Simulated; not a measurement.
# BiB: a trial structure relaxed, part 2 of 2

Aim: relax BiB from this start, CuPt (L1_1) type (R-3m, No. 166), and see where it ends.

DFT PBE, scalar-relativistic, plane waves, PAW. The steps go on from the part before.

### Step 4. Relaxing cell and atoms

input.yaml reads:

```yaml
crystal:
  lattice:
    - [0.0, 2.6420595189, 2.6420595189]
    - [2.6420595189, 0.0, 2.6420595189]
    - [2.6420595189, 2.6420595189, 0.0]
  atoms:
    - { symbol: B, position: [0.5, 0.5, 0.5] }
    - { symbol: Bi, position: [0.0, 0.0, 0.0] }
basis:
  ecutwfc: 420
kpoints:
  mp_grid: { grid: [18, 18, 18] }
hamiltonian:
  xc: pbe
scf:
  occupations: { method: gaussian, width: 0.1 }
output:
  forces: true
  stress: true
  eigenvalues: true
relax:
  adjacent_minimum: "off"
  f_tol: 0.01
  max_steps: 80
  cell: { stress_tol: 0.05 }
```

Launch:

```bash
> dft run input.yaml --threads 1 --pin off --max-ram 2560MiB --backend cpu --events-out ev --progress --plain --runs-dir out
```

The program printed:

```text
Warning: RAYON_NUM_THREADS=1 ignored (pool sized by the plan → 1); use --threads N
Engine: dft, aarch64-unknown-linux-gnu
Pseudopotentials: kind: paw
Pseudopotential: B, paw, valence charge 3, recommended cutoff 420 eV (normal), B.paw
Pseudopotential: Bi, paw, valence charge 15, recommended cutoff 420 eV (normal), Bi.paw
Functional definition: PBE
  parameter kappa = 0.804
  parameter beta = 0.06672455060314922
  exchange = pbe_x(kappa = kappa, mu = beta*pi^2/3)
  correlation = pbe_c(beta = beta)
Crystal: 2 atoms, lattice volume = 36.886 Å³
Basis set: ecut = 420 eV, 725 PW (Γ), exchange–correlation on 50×50×50 points (8 copies of the dense FFT grid, shifted against one another)
Bands: 13, of which v1, the nominal top of the filled ones, is band 9 counted from 1 (8 counted from 0)
Symmetry: 48 space group operations
Space group: Fm-3m (ITA 225), of the structure as read, at distance tolerance 3.3e-5 Å
k-points: 195 of 5832
Non-local potential: B, projectors of the file, l = 0: 2, l = 1: 2, l = 2: 1
Non-local potential: Bi, projectors of the file, l = 0: 2, l = 1: 2, l = 2: 2, l = 3: 2
PAW form: soft (Blöchl's): semilocal exchange-correlation on the pseudo side does not see the compensation charge
PAW one-centre angular grid: B, 110 points (default); XC on 64 Gauss nodes
PAW one-centre angular grid: Bi, 590 points (default); XC on 64 Gauss nodes
Initial density: superposition of atomic densities (neutral atoms: chi_scale 0, normalization atom), corrected by the library's trained network
Initial wavefunctions: pseudopotential atomic-orbital guess
Functional: x = pbe(κ = 0.804, μ = 0.2195149727645171), c = pbe(β = 0.06672455060314922)
SCF iter   1: F=—  HF=-12550.075689 eV  |F-HF|=—  |Δ(HF+E_count)|=         —  Δρ=9.02e-4  dr2=2.33e-4  ethr=1.77e-3  ⟨swp⟩=5.1  Hψ=12562  notcnv=0
preconditioner: auto → Kerker (q_TF=auto, 2.421 Å⁻¹)  [metal: Δε(μ)=0.022 eV  Ē_g=19.437 eV  σ=0.100 eV  W_gap=0.12  n_scr=14 (ndim 8)  ℏωp=25.9 eV  f_vac=0.000  D(μ)=0.90/eV (n_scr^D=8)]
SCF iter   2: F=—  HF=-12550.075109 eV  |F-HF|=—  |Δ(HF+E_count)|=   5.80e-4  Δρ=6.11e-4  dr2=1.62e-4  ethr=1.29e-6  ⟨swp⟩=3.0  Hψ=6453  notcnv=0
SCF iter   3: F=—  HF=-12550.075178 eV  |F-HF|=—  |Δ(HF+E_count)|=   6.92e-5  Δρ=2.61e-4  dr2=2.87e-5  ethr=9.01e-7  ⟨swp⟩=2.7  Hψ=4351  notcnv=0
SCF iter   4: F=—  HF=-12550.075179 eV  |F-HF|=—  |Δ(HF+E_count)|=   8.29e-7  Δρ=1.42e-4  dr2=5.50e-6  ethr=1.59e-7  ⟨swp⟩=2.2  Hψ=3985  notcnv=0
SCF iter   5: F=—  HF=-12550.075179 eV  |F-HF|=—  |Δ(HF+E_count)|=   2.01e-7  Δρ=5.99e-5  dr2=1.07e-6  ethr=3.05e-8  ⟨swp⟩=2.1  Hψ=3653  notcnv=0
SCF iter   6: F=-12550.075178 eV  HF=-12550.075178 eV  |F-HF|=2.73e-8  |Δ(HF+E_count)|=   3.88e-7  Δρ=9.45e-6  dr2=2.93e-8  ethr=5.56e-10  ⟨swp⟩=5.2  Hψ=13107  notcnv=0
SCF 1 converged in 6 iterations: F = -12550.075178 eV  dr2 = 2.93e-8
relax step   1: F+E_penalty+E_count = -12550.07517835 eV  Δ(F+E_penalty+E_count) = +0.000e0 eV  max|allowed force component| = 1.144e-29 eV/Å  Δτ_max = 0.0000 Å  P = -0.374 GPa  Ω = 36.886 Å³  (6 SCF iters, dr2 threshold 1.00e-7 eV, accepted)
Crystal: 2 atoms, lattice volume = 36.512 Å³
Initial density: handed on by an earlier stage of this run
Initial wavefunctions: those handed on with the density
iter 1 solved again at ethr=2.72e-6 eV; its pass at ethr=3.10e-3 eV (dr2=4.90e-4 eV) is discarded
SCF iter   1: F=—  HF=-12550.075448 eV  |F-HF|=—  |Δ(HF+E_count)|=         —  Δρ=8.92e-4  dr2=5.44e-4  ethr=2.72e-6  ⟨swp⟩=2.0  Hψ=16217  notcnv=0
preconditioner: auto → Kerker (q_TF=auto, 2.425 Å⁻¹)  [metal: Δε(μ)=0.034 eV  Ē_g=19.493 eV  σ=0.100 eV  W_gap=0.19  n_scr=14 (ndim 8)  ℏωp=26.1 eV  f_vac=0.000  D(μ)=0.89/eV (n_scr^D=8)]
SCF iter   2: F=—  HF=-12550.075318 eV  |F-HF|=—  |Δ(HF+E_count)|=   1.31e-4  Δρ=4.23e-4  dr2=1.22e-4  ethr=2.72e-6  ⟨swp⟩=1.1  Hψ=2558  notcnv=0
SCF iter   3: F=—  HF=-12550.075275 eV  |F-HF|=—  |Δ(HF+E_count)|=   4.30e-5  Δρ=8.70e-5  dr2=2.72e-6  ethr=6.78e-7  ⟨swp⟩=2.0  Hψ=3002  notcnv=0
SCF iter   4: F=-12550.075276 eV  HF=-12550.075276 eV  |F-HF|=9.09e-8  |Δ(HF+E_count)|=   1.11e-6  Δρ=1.95e-5  dr2=1.75e-7  ethr=1.11e-9  ⟨swp⟩=6.8  Hψ=12799  notcnv=0
SCF 2 converged in 4 iterations: F = -12550.075276 eV  dr2 = 1.75e-7
relax step   2: F+E_penalty+E_count = -12550.07527583 eV  Δ(F+E_penalty+E_count) = -9.748e-5 eV  max|allowed force component| = 1.019e-30 eV/Å  Δτ_max = 0.0000 Å  P = +0.460 GPa  Ω = 36.512 Å³  energy of the carried Pulay correction = +1.866e-4 eV  (4 SCF iters, dr2 threshold 2.00e-7 eV, rejected (line search))
Crystal: 2 atoms, lattice volume = 36.717 Å³
iter 1 solved again at ethr=8.58e-7 eV; its pass at ethr=3.10e-3 eV (dr2=1.54e-4 eV) is discarded
SCF iter   1: F=—  HF=-12550.075527 eV  |F-HF|=—  |Δ(HF+E_count)|=         —  Δρ=4.91e-4  dr2=1.67e-4  ethr=8.58e-7  ⟨swp⟩=2.0  Hψ=15954  notcnv=0
preconditioner: auto → Kerker (q_TF=auto, 2.423 Å⁻¹)  [metal: Δε(μ)=0.027 eV  Ē_g=19.483 eV  σ=0.100 eV  W_gap=0.15  n_scr=14 (ndim 8)  ℏωp=26.0 eV  f_vac=0.000  D(μ)=0.89/eV (n_scr^D=8)]
SCF iter   2: F=—  HF=-12550.075486 eV  |F-HF|=—  |Δ(HF+E_count)|=   4.06e-5  Δρ=2.31e-4  dr2=3.70e-5  ethr=8.58e-7  ⟨swp⟩=1.1  Hψ=2556  notcnv=0
SCF iter   3: F=—  HF=-12550.075469 eV  |F-HF|=—  |Δ(HF+E_count)|=   1.75e-5  Δρ=4.37e-5  dr2=6.57e-7  ethr=2.05e-7  ⟨swp⟩=2.0  Hψ=3018  notcnv=0
SCF iter   4: F=—  HF=-12550.075463 eV  |F-HF|=—  |Δ(HF+E_count)|=   6.19e-6  Δρ=1.01e-5  dr2=4.72e-8  ethr=3.65e-9  ⟨swp⟩=1.9  Hψ=2854  notcnv=0
SCF iter   5: F=—  HF=-12550.075463 eV  |F-HF|=—  |Δ(HF+E_count)|=   2.96e-8  Δρ=2.45e-6  dr2=3.18e-9  ethr=2.62e-10  ⟨swp⟩=2.0  Hψ=3288  notcnv=0
SCF iter   6: F=—  HF=-12550.075463 eV  |F-HF|=—  |Δ(HF+E_count)|=   1.13e-9  Δρ=4.82e-7  dr2=6.39e-11  ethr=1.77e-11  ⟨swp⟩=2.8  Hψ=4263  notcnv=0
SCF iter   7: F=-12550.075463 eV  HF=-12550.075463 eV  |F-HF|=3.64e-12  |Δ(HF+E_count)|=  3.64e-12  Δρ=4.47e-8  dr2=5.39e-13  ethr=1.00e-12  ⟨swp⟩=6.4  Hψ=11339  notcnv=0
SCF 3 converged in 7 iterations: F = -12550.075463 eV  dr2 = 5.39e-13
relax step   3: F+E_penalty+E_count = -12550.07546255 eV  Δ(F+E_penalty+E_count) = -2.842e-4 eV  max|allowed force component| = 9.466e-30 eV/Å  Δτ_max = 0.0000 Å  P = -0.005 GPa  Ω = 36.717 Å³  energy of the carried Pulay correction = +8.397e-5 eV  (7 SCF iters, accepted)
Initial wavefunctions: pseudopotential atomic-orbital guess (no wavefunctions were taken with the density)
iter 1 solved again at ethr=2.29e-7 eV; its pass at ethr=3.10e-3 eV (dr2=4.12e-5 eV) is discarded
SCF iter   1: F=—  HF=-12550.075374 eV  |F-HF|=—  |Δ(HF+E_count)|=         —  Δρ=8.15e-6  dr2=3.96e-9  ethr=2.29e-7  ⟨swp⟩=3.1  Hψ=20516  notcnv=0
eigensolver tolerance schedule: the retry pair's looser diagonalisation over-reported the residual by 10411.99 of it (diagonalisation noise at 3.32 of the residual, at the tolerance the schedule requests for it); recorded, not acted on — ethr = c·dr2/N_el stays at c = 1.0e-1
preconditioner: auto → Kerker (q_TF=auto, 2.423 Å⁻¹)  [metal: Δε(μ)=0.028 eV  Ē_g=19.476 eV  σ=0.100 eV  W_gap=0.16  n_scr=14 (ndim 8)  ℏωp=26.0 eV  f_vac=0.000  D(μ)=0.89/eV (n_scr^D=8)]
SCF iter   2: F=—  HF=-12550.075375 eV  |F-HF|=—  |Δ(HF+E_count)|=   1.36e-6  Δρ=4.05e-6  dr2=8.21e-10  ethr=2.20e-11  ⟨swp⟩=3.4  Hψ=5847  notcnv=0
SCF iter   3: F=—  HF=-12550.075375 eV  |F-HF|=—  |Δ(HF+E_count)|=   3.68e-9  Δρ=6.96e-7  dr2=3.58e-11  ethr=4.56e-12  ⟨swp⟩=2.9  Hψ=4301  notcnv=0
SCF iter   4: F=-12550.075375 eV  HF=-12550.075375 eV  |F-HF|=3.64e-12  |Δ(HF+E_count)|=  8.73e-11  Δρ=4.83e-8  dr2=2.91e-13  ethr=1.00e-12  ⟨swp⟩=7.9  Hψ=13951  notcnv=0
SCF 4 converged in 4 iterations: F = -12550.075375 eV  dr2 = 2.91e-13
relax step   4: F+E_penalty+E_count = -12550.07537541 eV  Δ(F+E_penalty+E_count) = +8.714e-5 eV  max|allowed force component| = 7.231e-30 eV/Å  Δτ_max = 0.0000 Å  P = -0.006 GPa  Ω = 36.717 Å³  stress off target by 6.14e-3 GPa  SCF on the basis re-selected at this cell (its energy is not comparable with the rows above)  (4 SCF iters)
basis re-selected at this cell: Δ(F+E_penalty+E_count) = +8.714e-5 eV, ΔP = -0.002 GPa vs the last step (what re-selecting the basis moved, of the pressure what is left beyond the Pulay correction that the steps carried, after the strain that the cell walked since its last selection, with what the two solves' SCF thresholds leave and, on support functions, any second-order correction that the steps lacked; it is no measure of the basis error at this ecutwfc). This SCF's stress stands 6.14e-3 GPa from its target on what of the cell is left free (relax.cell.stress_tol is 5.00e-2 GPa) and its largest allowed force component is 7.23e-30 eV/Å (relax.f_tol is 1.00e-2 eV/Å): within both
SCF converged after 4 iterations
Free energy (F): -12550.075375 eV
Harris-Foulkes:  -12550.075375 eV  (|F-HF|=3.64e-12)
Internal energy: -12550.070909 eV  (E = F + TS)
E sigma→0 (E₀):  -12550.073142 eV
Entropy (-TS):   -0.004466 eV (-2.233 meV/atom)
Fermi energy:    11.917593 eV
--- Per-component energies (eV) ---
  E_band       = -57.014862
  E_kinetic    = 344.092308
  E_local      = -1388.089442  (includes V_loc(G=0)·N_el)
  E_nonlocal   = 574.748295
  E_hartree    = 441.064819
  E_xc         = -181.172742
  E_vxc        = -179.652363  (∫ρ·V_xc dr)
  E_paw        = -10742.831615  (= ΣΔE_a)
  E_vpaw       = -290.242879  (= ΣTr[D̂ρ^β])
  E_aug_tail   = -0.000427  (compensation charges beyond the density's cutoff)
  E_ewald      = -1597.882105
  E_smearing   = -0.004466  (= −TS)
  E_closure    = -0.000000  (closes the sum)
  Σ components = -12550.075375   (vs F -12550.075375, Δ=0.00e0)
--- Forces (eV/Å), atoms counted from 1 ---
  atom   1  B      0.00000000    -0.00000000     0.00000000
  atom   2  Bi    -0.00000000     0.00000000    -0.00000000
  max |Σ_I F_I| component: 8.68e-30 eV/Å
--- Stress (GPa, compression-positive) ---
       -0.006138       0.000000       0.000000
       -0.000000      -0.006138      -0.000000
       -0.000000      -0.000000      -0.006138
  P = ⅓ Tr σ = -0.0061 GPa (-0.061 kbar)
--- Band table (eV; the first three rows and the last of 195) ---
  k-point 0: bands = ["-10.8700", "-10.8700", "-10.8700", "-10.8388", "-10.8388", "-2.1164", "11.8989", "11.8989", "11.8989", "11.9787", "18.5093", "18.5093", "18.5093"]
  k-point 1: bands = ["-10.8697", "-10.8685", "-10.8685", "-10.8392", "-10.8392", "-2.0689", "10.9918", "11.9095", "11.9095", "12.7574", "18.2433", "18.2963", "18.2963"]
  k-point 2: bands = ["-10.8689", "-10.8651", "-10.8651", "-10.8393", "-10.8393", "-1.9269", "9.9501", "11.9429", "11.9429", "13.4179", "17.6454", "17.7704", "17.7704"]
  k-point 194: bands = ["-10.8955", "-10.8553", "-10.8303", "-10.8264", "-10.7692", "1.7970", "5.8032", "6.9168", "7.4376", "13.7058", "15.9872", "18.6349", "19.4918"]
--- Relaxed structure (3 steps of the walk, 2 accepted, 1 SCFs on fresh bases) ---
  F+E_penalty+E_count = -12550.07537541 eV   max|allowed force component| = 7.231e-30 eV/Å   (the final SCF, on the basis selected at the relaxed cell)
  cell:  # Å, volume = 36.7171 Å³
    - [0.0, 2.638027844604678, 2.638027844604678]
    - [2.638027844604678, 0.0, 2.638027844604678]
    - [2.638027844604678, 2.638027844604678, 0.0]
  atoms:
    - { symbol: B, position: [0.49999999999999994, 0.49999999999999994, 0.49999999999999994] }
    - { symbol: Bi, position: [1.4437864729980597e-47, -1.4178889577873323e-47, -1.4826327458141508e-47] }
```

Wall time 24 s (1 thread of Arm Neoverse V2, shared host); peak memory 0.38 GiB.

Step by step:

```csv
step,energy from step 1 (eV/cell),largest force component (eV/Å),pressure (GPa),volume (Å³)
1,0.0000,0.0000,-0.37,36.89
2,-0.0001,0.0000,0.46,36.51
3,-0.0003,0.0000,0.00,36.72
4,-0.0002,0.0000,-0.01,36.72
```

Step 1 is the start. Step 4 repeats the geometry before it on a plane-wave basis chosen anew for that cell, so its energy need not be comparable with the rows above. Step 2 was tried and not accepted.

Lengths and angles in the start's conventional setting:

|  | before | after | change |
| --- | --- | --- | --- |
| a (Å) | 5.284 | 5.276 | -0.2 % |
| b (Å) | 5.284 | 5.276 | -0.2 % |
| c (Å) | 5.284 | 5.276 | -0.2 % |
| volume (Å³/atom) | 18.44 | 18.36 | -0.5 % |
| shortest distance (Å) | 2.642 | 2.638 | -0.2 % |
| space group (0.01 Å) | Fm-3m | Fm-3m | same |

Forces and stress were held to the start's 48 operations: a distortion of lower symmetry was not tested.

### Step 5. Variant: n_extra_bands 1, preconditioner ldos

input.yaml reads:

```yaml
crystal:
  lattice:
    - [0.0, 2.6380278446, 2.6380278446]
    - [2.6380278446, 0.0, 2.6380278446]
    - [2.6380278446, 2.6380278446, 0.0]
  atoms:
    - { symbol: B, position: [0.5, 0.5, 0.5] }
    - { symbol: Bi, position: [0.0, 0.0, 0.0] }
basis:
  ecutwfc: 420
kpoints:
  mp_grid: { grid: [18, 18, 18] }
hamiltonian:
  xc: pbe
scf:
  occupations: { method: gaussian, width: 0.1 }
  n_extra_bands: 1
  mixing: { preconditioner: ldos }
output:
  forces: true
  eigenvalues: true
  stress: true
```

Launch:

```bash
> dft run input.yaml --threads 1 --pin off --max-ram 2560MiB --backend cpu --events-out ev --progress --plain --runs-dir out
```

The program printed:

```text
Warning: RAYON_NUM_THREADS=1 ignored (pool sized by the plan → 1); use --threads N
scf.n_extra_bands = 1 over 9 filled bands (N_el = 18.0): the run solves 10 bands
[... 9 set-up lines as earlier in the session ...]
Crystal: 2 atoms, lattice volume = 36.717 Å³
Basis set: ecut = 420 eV, 725 PW (Γ), exchange–correlation on 50×50×50 points (8 copies of the dense FFT grid, shifted against one another)
Bands: 10, of which v1, the nominal top of the filled ones, is band 9 counted from 1 (8 counted from 0)
[... 2 set-up lines as earlier in the session ...]
k-points: 195 of 5832
[... 8 set-up lines as earlier in the session ...]
SCF iter   1: F=—  HF=-12550.075612 eV  |F-HF|=—  |Δ(HF+E_count)|=         —  Δρ=9.05e-4  dr2=2.38e-4  ethr=1.77e-3  ⟨swp⟩=4.7  Hψ=10388  notcnv=0
SCF iter   2: F=—  HF=-12550.075400 eV  |F-HF|=—  |Δ(HF+E_count)|=   2.12e-4  Δρ=3.87e-4  dr2=3.60e-5  ethr=1.32e-6  ⟨swp⟩=3.2  Hψ=6036  notcnv=0
SCF iter   3: F=—  HF=-12550.075381 eV  |F-HF|=—  |Δ(HF+E_count)|=   1.90e-5  Δρ=2.07e-4  dr2=1.22e-5  ethr=2.00e-7  ⟨swp⟩=2.0  Hψ=3704  notcnv=0
iter 4 did not close the SCF: its close was put off for the readings that it lacked (scf_convergence_deferred on its scf_iter line)
SCF iter   4: F=-12550.075375 eV  HF=-12550.075375 eV  |F-HF|=8.44e-8  |Δ(HF+E_count)|=   5.91e-6  Δρ=1.95e-5  dr2=9.81e-8  ethr=6.76e-8  ⟨swp⟩=2.0  Hψ=3655  notcnv=0
iter 5 did not close the SCF: its close was put off for the readings that it lacked (scf_convergence_deferred on its scf_iter line)
SCF iter   5: F=-12550.075375 eV  HF=-12550.075375 eV  |F-HF|=9.97e-10  |Δ(HF+E_count)|=   1.00e-7  Δρ=1.64e-6  dr2=3.57e-10  ethr=5.45e-10  ⟨swp⟩=2.2  Hψ=2967  notcnv=0
SCF iter   6: F=-12550.075375 eV  HF=-12550.075375 eV  |F-HF|=1.82e-12  |Δ(HF+E_count)|=   1.07e-9  Δρ=2.47e-7  dr2=2.19e-11  ethr=1.98e-12  ⟨swp⟩=2.2  Hψ=7768  notcnv=0
SCF 1 converged in 6 iterations: F = -12550.075375 eV  dr2 = 2.19e-11
SCF converged after 6 iterations
Free energy (F): -12550.075375 eV
Harris-Foulkes:  -12550.075375 eV  (|F-HF|=1.82e-12)
Internal energy: -12550.070909 eV  (E = F + TS)
E sigma→0 (E₀):  -12550.073142 eV
Entropy (-TS):   -0.004466 eV (-2.233 meV/atom)
Fermi energy:    11.917593 eV
--- Per-component energies (eV) ---
  E_band       = -57.014778
  E_kinetic    = 344.092318
  E_local      = -1388.089327  (includes V_loc(G=0)·N_el)
  E_nonlocal   = 574.748230
  E_hartree    = 441.064742
  E_xc         = -181.172743
  E_vxc        = -179.652365  (∫ρ·V_xc dr)
  E_paw        = -10742.831596  (= ΣΔE_a)
  E_vpaw       = -290.242852  (= ΣTr[D̂ρ^β])
  E_aug_tail   = -0.000427  (compensation charges beyond the density's cutoff)
  E_ewald      = -1597.882105
  E_smearing   = -0.004466  (= −TS)
  E_closure    = 0.000000  (closes the sum)
  Σ components = -12550.075375   (vs F -12550.075375, Δ=0.00e0)
--- Forces (eV/Å), atoms counted from 1 ---
  atom   1  B      0.00000000    -0.00000000    -0.00000000
  atom   2  Bi    -0.00000000     0.00000000     0.00000000
  max |Σ_I F_I| component: 2.70e-30 eV/Å
--- Stress (GPa, compression-positive) ---
       -0.006140       0.000000       0.000000
       -0.000000      -0.006140       0.000000
       -0.000000      -0.000000      -0.006140
  P = ⅓ Tr σ = -0.0061 GPa (-0.061 kbar)
--- Band table (eV; the first three rows and the last of 195) ---
  k-point 0: bands = ["-10.8700", "-10.8700", "-10.8700", "-10.8388", "-10.8388", "-2.1164", "11.8989", "11.8989", "11.8989", "11.9787"]
  k-point 1: bands = ["-10.8697", "-10.8685", "-10.8685", "-10.8392", "-10.8392", "-2.0689", "10.9918", "11.9095", "11.9095", "12.7574"]
  k-point 2: bands = ["-10.8689", "-10.8651", "-10.8651", "-10.8393", "-10.8393", "-1.9269", "9.9501", "11.9429", "11.9429", "13.4179"]
  k-point 194: bands = ["-10.8955", "-10.8553", "-10.8303", "-10.8264", "-10.7692", "1.7970", "5.8032", "6.9168", "7.4376", "13.7058"]
```

Run time: 5.6 s. Hardware: 1 thread of Arm Neoverse V2, shared host; peak memory 0.35 GiB.

| run | ending | energy change | pressure (GPa) | gap (eV) | force (eV/Å) | cycles | time |
| --- | --- | --- | --- | --- | --- | --- | --- |
| step 4 | converged | 0 | 0.0 | 0.00 | 0.00 | - | 24 s |
| variant | converged | 0.0 meV/atom | 0.0 | 0.00 | 0.00 | 6 | 5.6 s |

The changed band count and mixing doesn't alter the result here (within 0.5 meV/atom).

### Step 6. Results

What follows sums up all 2 parts. Changes of volume or cell count from the first structure of part 1.

Formation energies count from the elements, computed with the same settings in runs not shown here.

```
                          quantity                                                                      value
               cell (conventional)  a = 5.276 Å, b = 5.276 Å, c = 5.276 Å, α = 90.00°, β = 90.00°, γ = 90.00°
                       space group                                                            Fm-3m (No. 225)
                            volume                                                              18.36 Å³/atom
                   gap on the mesh                                                               none (metal)
formation energy from the elements                                                             +1.195 eV/atom
```

What this shows: The structure ended in another space group than at the start: R-3m to Fm-3m. The formation energy of +1.20 eV/atom is positive, so the elements lie lower than this structure; another structure of the compound can lie lower. Spin-orbit coupling is left out for Bi.
